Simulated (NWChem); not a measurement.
```
           SMILES   formula       geometry optimised at
-  --------------  --------  --------------------------
A           [CuH]       CuH  B3LYP/6-31G* (spherical d)
B         CCC(C)C     C5H12               PBE0/def2-SVP
C  Cl[SiH2][GeH3]  GeSiH5Cl         PBE-D3(BJ)/def2-SVP
D   C#C[SiH]1OCO1  C3H4O2Si               PBE0/def2-SVP
```

### Question
Rank by dipole moment, lowest first, as NWChem gives it at B3LYP/6-31G*. Flexible species stand in one conformer each, which need not be the lowest.

### Answer
B (0.09 D), D (1.50 D), C (1.79 D), A (2.38 D)
